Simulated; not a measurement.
# CH6ClNZn: the cost of one run

All numbers below are computed with an electronic-structure code (UKS PBE-D4/def2-SVP).

**1. The starting structure**

Bond lengths: Zn1–Cl2 2.617 Å, Zn1–C3 2.008 Å, Zn1–N5 2.255 Å, C3–H6 1.083 Å, C3–H7 1.083 Å, C3–H8 1.084 Å, N5–H9 1.012 Å, N5–H10 1.011 Å. Angles: Cl2–Zn1–C3 138.3°, Cl2–Zn1–N5 73.6°, C3–Zn1–N5 147.8°, Zn1–C3–H6 111.5°, Zn1–C3–H7 110.3°, Zn1–C3–H8 109.3°, H6–C3–H7 108.8°, H6–C3–H8 108.4°, H7–C3–H8 108.5°, Zn1–N5–H9 124.2°, Zn1–N5–H10 124.0°, H9–N5–H10 107.9°.

As a file:

```xyz
10

Zn    0.1612   -0.2850    0.0380
Cl   -0.7040   -1.5236   -2.0991
C     1.6574   -0.4549    1.3660
H    -1.5227   -0.0292   -1.6720
N    -1.5372    0.9563   -0.7745
H     1.8447   -1.4905    1.6223
H     1.4197    0.0901    2.2707
H     2.5636   -0.0373    0.9413
H    -2.4705    0.9683   -0.3845
H    -1.4122    1.8057   -1.3084
```

**2. A restrained relaxation towards end A**

Springs on the bonds that form and break draw the guess towards this end; the thresholds are loose.

The input, input.yaml:

```yaml
crystal:
  periodic: [false, false, false]
  atoms:
    - { symbol: Zn, position_ang: [0.1612, -0.285, 0.038] }
    - { symbol: Cl, position_ang: [-0.704, -1.5236, -2.0991] }
    - { symbol: C, position_ang: [1.6574, -0.4549, 1.366] }
    - { symbol: H, position_ang: [-1.5227, -0.0292, -1.672] }
    - { symbol: "N", position_ang: [-1.5372, 0.9563, -0.7745] }
    - { symbol: H, position_ang: [1.8447, -1.4905, 1.6223] }
    - { symbol: H, position_ang: [1.4197, 0.0901, 2.2707] }
    - { symbol: H, position_ang: [2.5636, -0.0373, 0.9413] }
    - { symbol: H, position_ang: [-2.4705, 0.9683, -0.3845] }
    - { symbol: H, position_ang: [-1.4122, 1.8057, -1.3084] }
magnetization:
  spin_polarized: true
basis:
  gaussian: { orbitals: def2-SVP }
hamiltonian:
  xc: pbe
  dispersion: d4
relax:
  f_tol: 0.15
  max_steps: 25
  restrain:
    - { distance: [0, 4], at: 3.23, k: 30.0 }
    - { distance: [3, 1], at: 2.63, k: 30.0 }
    - { distance: [0, 1], at: 2.24, k: 30.0 }
    - { distance: [3, 4], at: 1.02, k: 30.0 }
```

On the command line:

```bash
> dft run input.yaml --threads 4 --pin off --max-ram 5120MiB --backend cpu --events-out ev --progress --plain --runs-dir out
```

What time and memory should one allow on 4 threads of Arm Neoverse N1, shared host?

About 28 s, with a peak of 0.19 GiB.
